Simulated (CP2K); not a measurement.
# SiH4Te (SMILES [SiH3][TeH]) at GFN0-xTB

Aim: the energy change on altering one bond length of SiH4Te at GFN0-xTB, from 2 runs. 

The calculation is run with CP2K 2026.2.

2 further runs of the same task are left out: 1 that didn't finish, 1 set aside as unsound or not needed.

## 1. The structure to begin with

The species is SiH4Te (6 atoms), meant as a singlet with charge 0. SMILES: `[SiH3][TeH]`. The coordinates come from a PBE0-D4/def2-TZVP relaxation.

Bond lengths: Si1–Te2 2.494 Å, Si1–H3 1.484 Å, Si1–H4 1.484 Å, Si1–H5 1.484 Å, Te2–H6 1.658 Å. Angles: Si1–Te2–H6 91.7°, Te2–Si1–H3 111.4°, Te2–Si1–H4 104.9°, Te2–Si1–H5 111.4°, H3–Si1–H4 109.9°, H3–Si1–H5 109.3°, H4–Si1–H5 109.9°.

## 2. Energy and gradient at GFN0-xTB

Contents of molecule.xyz:

```xyz
6

Si    -0.296600    -0.269700    -0.519700
Te    -0.105900     0.800200     1.725000
H      0.381100    -1.589500    -0.550900
H     -1.754100    -0.446400    -0.735900
H      0.269400     0.597600    -1.582500
H      1.548100     0.843900     1.617900
```

Contents of run.py:

```python
import numpy as np
from ase.io import read
from ase.calculators.cp2k import CP2K

atoms = read("molecule.xyz")
atoms.set_cell([13.3, 12.4, 13.3])
atoms.center()
template = """
&FORCE_EVAL
   METHOD QS
   &DFT
      CHARGE 0
      MULTIPLICITY 1
      &QS
         METHOD XTB
         EPS_DEFAULT 1.0E-10
         &XTB
            GFN_TYPE 0
            CHECK_ATOMIC_CHARGES F
         &END XTB
      &END QS
      &POISSON
         PERIODIC NONE
         POISSON_SOLVER ANALYTIC
      &END POISSON
      &SCF
         SCF_GUESS ATOMIC
         EPS_SCF 1.0E-07
         MAX_SCF 150
         ADDED_MOS 4
         &DIAGONALIZATION
            ALGORITHM STANDARD
         &END DIAGONALIZATION
         &MIXING
            METHOD DIRECT_P_MIXING
            ALPHA 0.4
         &END MIXING
         &SMEAR ON
            METHOD FERMI_DIRAC
            ELECTRONIC_TEMPERATURE [K] 300
         &END SMEAR
      &END SCF
      &PRINT
         &MOMENTS
            PERIODIC F
            REFERENCE COM
            MAX_MOMENT 1
         &END MOMENTS
         &MO ON
            ENERGIES T
            OCCUPATION_NUMBERS T
            NDIGITS 6
            &EACH
               QS_SCF 0
            &END EACH
            ADD_LAST NUMERIC
         &END MO
         &HIRSHFELD OFF
         &END HIRSHFELD
      &END PRINT
   &END DFT
   &SUBSYS
   &END SUBSYS
&END FORCE_EVAL
"""
calculator = CP2K(command="cp2k.psmp -s", label="molecule", inp=template, basis_set=None, basis_set_file=None, potential_file=None, pseudo_potential=None, xc=None, cutoff=None, max_scf=None, charge=None, uks=False,
            force_eval_method=None, print_level="LOW", poisson_solver=None, stress_tensor=False)
atoms.calc = calculator
print("E / eV:", round(atoms.get_potential_energy(), 6))
forces = atoms.get_forces()
print(np.array2string(forces, precision=5, suppress_small=True))
print("largest force / (eV/A): %.4f" % np.linalg.norm(forces, axis=1).max())
```

Launch:

```
OMP_NUM_THREADS=1 python run.py
```

Log:

```text
E / eV: -197.217281
[[-0.11702 -0.38184 -0.79699]
 [ 0.4615   0.24729  0.46908]
 [-0.20137  0.39629  0.00102]
 [ 0.42538  0.02473  0.00611]
 [-0.16785 -0.26698  0.31341]
 [-0.40065 -0.01949  0.00737]]
largest force / (eV/A): 0.8914
```

molecule.out:

```text
CP2K| version string:                                       CP2K version 2026.2
 CP2K| Input file name                                              molecule.inp

[... 16 lines left out ...]
 *** WARNING in qs_kind_types.F:2330 :: Information provided in the input ***
[... 51 lines left out ...]
  Core Hamiltonian energy:                                     -7.26022924558378
[... 2 lines left out ...]
  Charge equilibration energy:                                 -0.03535020701833
[... 2 lines left out ...]
  Fermi energy:                                                -0.30702911041928
[... 4 lines left out ...]
 TB_DIPOLE| Ref. Point [Bohr]      12.50818179      13.53216377      14.84869090
[... 2 lines left out ...]
 TB_DIPOLE| Derivative [a.u.]       0.00000000       0.00000000       0.00000000
[... 41 lines left out ...]
 -------------------------------------------------------------------------------
```

Run time: 1.2 s. Hardware: 1 thread of Arm Neoverse N1, shared host; peak memory 0.14 GiB.

## 3. The distorted shape

Contents of molecule.xyz:

```xyz
6

Si    -0.228848    -0.401644    -0.522819
Te    -0.038148     0.668256     1.721881
H      0.381100    -1.589500    -0.550900
H     -1.686348    -0.578344    -0.739019
H      0.337152     0.465656    -1.585619
H      1.615852     0.711956     1.614781
```

Contents of job.py:

```python
import numpy as np
from ase.io import read
from ase.calculators.cp2k import CP2K

atoms = read("molecule.xyz")
atoms.set_cell([13.3, 12.3, 13.3])
atoms.center()
cp2k_input = """
&FORCE_EVAL
    METHOD Quickstep
    &DFT
        # Quickstep
        &QS
            METHOD XTB
            EPS_DEFAULT 1.0E-10
            &XTB
                GFN_TYPE 0
                CHECK_ATOMIC_CHARGES F
            &END XTB
        &END QS
        &POISSON
            PERIODIC NONE
            POISSON_SOLVER ANALYTIC
        &END POISSON
        # self-consistent field
        &SCF
            SCF_GUESS ATOMIC
            EPS_SCF 1.0E-07
            MAX_SCF 150
            ADDED_MOS 4
            &DIAGONALIZATION
                ALGORITHM STANDARD
            &END DIAGONALIZATION
            &MIXING
                METHOD DIRECT_P_MIXING
                ALPHA 0.4
            &END MIXING
            &SMEAR ON
                METHOD FERMI_DIRAC
                ELECTRONIC_TEMPERATURE [K] 300
            &END SMEAR
        &END SCF
        # extra output
        &PRINT
            &MOMENTS
                PERIODIC F
                REFERENCE COM
                MAX_MOMENT 1
            &END MOMENTS
            &MO ON
                ENERGIES T
                OCCUPATION_NUMBERS T
                NDIGITS 6
                &EACH
                    QS_SCF 0
                &END EACH
                ADD_LAST NUMERIC
            &END MO
            &HIRSHFELD OFF
            &END HIRSHFELD
        &END PRINT
    &END DFT
    &SUBSYS
    &END SUBSYS
&END FORCE_EVAL
"""
calc = CP2K(command="cp2k.psmp -s", label="gas", inp=cp2k_input, basis_set=None, basis_set_file=None, potential_file=None, pseudo_potential=None, xc=None, cutoff=None, max_scf=None, charge=None, uks=False,
            force_eval_method=None, print_level="LOW", poisson_solver=None, stress_tensor=False)
atoms.calc = calc
print("E / eV:", round(atoms.get_potential_energy(), 6))
forces = atoms.get_forces()
print(np.array2string(forces, precision=5, suppress_small=True))
print("largest force / (eV/A): %.4f" % np.linalg.norm(forces, axis=1).max())
```

Launch:

```
OMP_NUM_THREADS=1 python job.py
```

Log:

```text
E / eV: -197.081755
[[-1.4832   2.2567  -0.76553]
 [ 0.44383  0.29206  0.49543]
 [ 1.2898  -2.47211 -0.02926]
 [ 0.36089  0.11041  0.004  ]
 [-0.20879 -0.1625   0.29108]
 [-0.40255 -0.02456  0.00428]]
largest force / (eV/A): 2.8069
```

gas.out:

```text
CP2K| version string:                                       CP2K version 2026.2
 CP2K| Input file name                                                   gas.inp

[... 16 lines left out ...]
 *** WARNING in qs_kind_types.F:2330 :: Information provided in the input ***
[... 51 lines left out ...]
  Core Hamiltonian energy:                                     -7.27093980968143
[... 2 lines left out ...]
  Charge equilibration energy:                                 -0.03655224358102
[... 2 lines left out ...]
  Fermi energy:                                                -0.30704107026702
[... 4 lines left out ...]
 TB_DIPOLE| Ref. Point [Bohr]      12.50737380      13.31458197      14.84872810
[... 2 lines left out ...]
 TB_DIPOLE| Derivative [a.u.]       0.00000000       0.00000000       0.00000000
[... 41 lines left out ...]
 -------------------------------------------------------------------------------
```

It took 1.2 s on 1 thread of Arm Neoverse N1, shared host; peak memory 0.14 GiB.

## 4. Summary of results

At GFN0-xTB:

```
                                                          quantity         value
                                         first shape: total energy   -7.24760 Eh
            first shape: dipole moment (from atomic charges alone)        2.56 D
                                          first shape: HOMO energy     -11.31 eV
                                          first shape: LUMO energy      -7.44 eV
                                        first shape: HOMO–LUMO gap       3.87 eV
                                    first shape: dispersion energy  -3.62 kJ/mol
                                     distorted shape: total energy   -7.24262 Eh
        distorted shape: dipole moment (from atomic charges alone)        2.84 D
                                      distorted shape: HOMO energy     -11.30 eV
                                      distorted shape: LUMO energy      -7.44 eV
                                    distorted shape: HOMO–LUMO gap       3.86 eV
                                distorted shape: dispersion energy  -3.70 kJ/mol
energy change with the Si1–H3 bond shortened from 1.484 to 1.336 Å      0.136 eV
```

**Reading.** With the Si1–H3 bond shortened from 1.484 to 1.336 Å the energy rises by 0.14 eV (3.1 kcal/mol). The first shape isn't relaxed at this level, so the change isn't measured from a minimum. The dipole (first shape) comes from point charges on the atoms alone, without atomic dipoles, so it is partial. The dipole (distorted shape) comes from point charges on the atoms alone, without atomic dipoles, so it is partial.
